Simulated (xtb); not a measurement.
# GFN2-xTB run of C2H6Se2

What is the vertical ionisation energy of C2H6Se2 at GFN2-xTB? 

The results are computed with xtb 6.7.1.

8 further runs of the same task are left out: 8 set aside as unsound or not needed.

### Step 1. The molecule

C2H6Se2 has 10 atoms, charge 0, and is taken as a singlet. Geometry: a GFN2-xTB relaxation, a rough one for these elements and not checked as a minimum.

Bond lengths: C1–Se2 1.972 Å, Se2–Se3 2.292 Å, Se3–C4 1.972 Å, C1–H5 1.087 Å, C1–H6 1.086 Å, C1–H7 1.086 Å, C4–H8 1.086 Å, C4–H9 1.085 Å, C4–H10 1.087 Å. Some angles: C1–Se2–Se3 100.5°, Se2–Se3–C4 100.6°, Se2–C1–H5 109.7°, Se2–C1–H6 109.0°, Se2–C1–H7 107.1°, Se3–C4–H8 109.1°, Se3–C4–H9 107.1°, Se3–C4–H10 109.7°, H5–C1–H6 110.7°, H5–C1–H7 110.1°.

### Step 2. Energy and forces at GFN2-xTB

The input, struc.tmol:

```
$coord
      0.982355228625      3.053967492746     -2.119214465200  c
      2.841864632518      1.341970110142      0.619093175689  se
      1.619854336768     -2.760984354384     -0.040307858238  se
     -1.456789869474     -2.902732710993      2.058138516852  c
     -1.028521237850      3.045596006014     -1.699411806615  h
      1.356407617734      2.085180497696     -3.889774460407  h
      1.676111483498      4.983132201593     -2.205990688843  h
     -1.009661771126     -2.244843457965      3.949924442954  h
     -2.058610948384     -4.862983414589      2.112543731980  h
     -2.922990575049     -1.738321267521      1.215018309089  h
$end
```

Command:

```sh
$ xtb struc.tmol --grad --json --parallel 1 > run.log
```

What it wrote:

```text
* xtb version 6.7.1
[...]
          :  # basis functions                  34          :
[...]
          :  # electrons                        26          :
[...]
          :  Hamiltonian                  GFN2-xTB          :
[...]
          :  net charge                          0          :
          :  unpaired electrons                  0          :
[...]
   *** convergence criteria satisfied after 11 iterations ***
[...]
         ::                     SUMMARY                     ::
         :::::::::::::::::::::::::::::::::::::::::::::::::::::
         :: total energy             -13.706015139418 Eh    ::
         :: gradient norm              0.000551243439 Eh/a0 ::
         :: HOMO-LUMO gap              3.628590843038 eV    ::
         ::.................................................::
         :: SCC energy               -13.821404627754 Eh    ::
         :: -> isotropic ES            0.002428761764 Eh    ::
         :: -> anisotropic ES          0.000863432393 Eh    ::
         :: -> anisotropic XC          0.007364938633 Eh    ::
         :: -> dispersion             -0.006452016810 Eh    ::
         :: repulsion energy           0.115389488336 Eh    ::
         :: add. restraining           0.000000000000 Eh    ::
         :: total charge              -0.000000000000 e     ::
         :::::::::::::::::::::::::::::::::::::::::::::::::::::
[...]
        13        2.0000           -0.3747804             -10.1983 (HOMO)
        14                         -0.2414322              -6.5697 (LUMO)
[...]
     #   Z          covCN         q      C6AA      α(0)
     1   6          3.740    -0.074    21.992     6.691
     2  34          1.936    -0.114   239.578    26.971
     3  34          1.936    -0.114   239.578    26.971
     4   6          3.740    -0.074    21.993     6.691
     5   1          0.925     0.058     2.218     2.329
     6   1          0.925     0.065     2.137     2.286
     7   1          0.925     0.064     2.149     2.292
     8   1          0.925     0.065     2.139     2.287
     9   1          0.925     0.064     2.148     2.292
    10   1          0.925     0.059     2.216     2.328
[...]
     #   Z sym  total        # sym  WBO       # sym  WBO       # sym  WBO
 ---------------------------------------------------------------------------
     1   6      3.985 --     2      1.028     5      0.974     6      0.971
                             7      0.970
     2  34      2.443 --     3      1.300     1      1.028
     3  34      2.443 --     2      1.300     4      1.028
     4   6      3.985 --     3      1.028    10      0.973     8      0.971
                             9      0.970
     5   1      0.997 --     1      0.974
     6   1      0.996 --     1      0.971
     7   1      0.996 --     1      0.970
     8   1      0.996 --     4      0.971
     9   1      0.996 --     4      0.970
    10   1      0.997 --     4      0.973
 ---------------------------------------------------------------------------
[...]
molecular dipole:
                 x           y           z       tot (Debye)
 q only:       -0.708       0.225      -0.093
   full:       -1.023       0.325      -0.133       2.749
molecular quadrupole (traceless):
[...]
          | TOTAL ENERGY              -13.706015139418 Eh   |
          | GRADIENT NORM               0.000551243439 Eh/α |
          | HOMO-LUMO GAP               3.628590843038 eV   |
           -------------------------------------------------
[...]
```

Standard error:

```text
normal termination of xtb
```

It took 0.034 s on 1 thread of Arm Neoverse N1, shared host.

### Step 3. The doublet cation, same level

The input, coord:

```
$coord
      0.982355228625      3.053967492746     -2.119214465200  c
      2.841864632518      1.341970110142      0.619093175689  se
      1.619854336768     -2.760984354384     -0.040307858238  se
     -1.456789869474     -2.902732710993      2.058138516852  c
     -1.028521237850      3.045596006014     -1.699411806615  h
      1.356407617734      2.085180497696     -3.889774460407  h
      1.676111483498      4.983132201593     -2.205990688843  h
     -1.009661771126     -2.244843457965      3.949924442954  h
     -2.058610948384     -4.862983414589      2.112543731980  h
     -2.922990575049     -1.738321267521      1.215018309089  h
$end
```

Command:

```sh
$ xtb coord --grad --chrg 1 --uhf 1 --gfn2 > run.log 2> xtb.err
```

What it wrote, shortened:

```text
* xtb version 6.7.1
[...]
          :  # basis functions                  34          :
[...]
          :  # electrons                        25          :
[...]
          :  Hamiltonian                  GFN2-xTB          :
[...]
          :  net charge                          1          :
          :  unpaired electrons                  1          :
[...]
   *** convergence criteria satisfied after 14 iterations ***
[...]
         ::                     SUMMARY                     ::
         :::::::::::::::::::::::::::::::::::::::::::::::::::::
         :: total energy             -13.233061717595 Eh    ::
         :: gradient norm              0.015238149542 Eh/a0 ::
         :: HOMO-LUMO gap              3.857944894930 eV    ::
         ::.................................................::
         :: SCC energy               -13.348451205931 Eh    ::
         :: -> isotropic ES            0.091960424415 Eh    ::
         :: -> anisotropic ES         -0.004687460220 Eh    ::
         :: -> anisotropic XC          0.007556471498 Eh    ::
         :: -> dispersion             -0.005868632401 Eh    ::
         :: repulsion energy           0.115389488336 Eh    ::
         :: add. restraining           0.000000000000 Eh    ::
         :: total charge               1.000000000000 e     ::
         :::::::::::::::::::::::::::::::::::::::::::::::::::::
[...]
        13        1.4233           -0.5742404             -15.6259 (HOMO)
        14                         -0.4324635             -11.7679 (LUMO)
[...]
molecular dipole:
                 x           y           z       tot (Debye)
 q only:        0.793      -0.252       0.103
   full:        0.728      -0.231       0.095       1.957
molecular quadrupole (traceless):
[...]
          | TOTAL ENERGY              -13.233061717595 Eh   |
          | GRADIENT NORM               0.015238149542 Eh/α |
          | HOMO-LUMO GAP               3.857944894930 eV   |
           -------------------------------------------------
[...]
```

Standard error:

```text
normal termination of xtb
```

Wall time 0.038 s (1 thread of Arm Neoverse N1, shared host).

### Step 4. Summary of results

Level: GFN2-xTB.

| quantity | value |
| --- | --- |
| singlet C2H6Se2: total energy | -13.70602 Eh |
| singlet C2H6Se2: dipole moment | 2.75 D |
| singlet C2H6Se2: HOMO energy | -10.20 eV |
| singlet C2H6Se2: LUMO energy | -6.57 eV |
| singlet C2H6Se2: HOMO–LUMO gap | 3.63 eV |
| singlet C2H6Se2: dispersion energy | -16.94 kJ/mol |
| singlet C2H6Se2: largest force on an atom | 0.019 eV/Å |
| singlet C2H6Se2: mean polarisability (D4 model) | 81.1 bohr³ |
| doublet cation: total energy | -13.23306 Eh |
| doublet cation: HOMO energy (partly filled) | -15.63 eV |
| doublet cation: LUMO energy | -11.77 eV |
| doublet cation: dispersion energy | -15.41 kJ/mol |
| doublet cation: largest force on an atom | 0.488 eV/Å |
| doublet cation: mean polarisability (D4 model) | 78.1 bohr³ |
| vertical ionisation energy (to the doublet cation) | 12.870 eV |

In words: Removing an electron at fixed nuclei costs 12.87 eV (1242 kJ/mol). xTB total energies overstate such differences by several eV unless an empirical shift is taken off; none is applied here. Mulliken charges (singlet C2H6Se2) run from -0.11 on Se2 to +0.07 on H6.
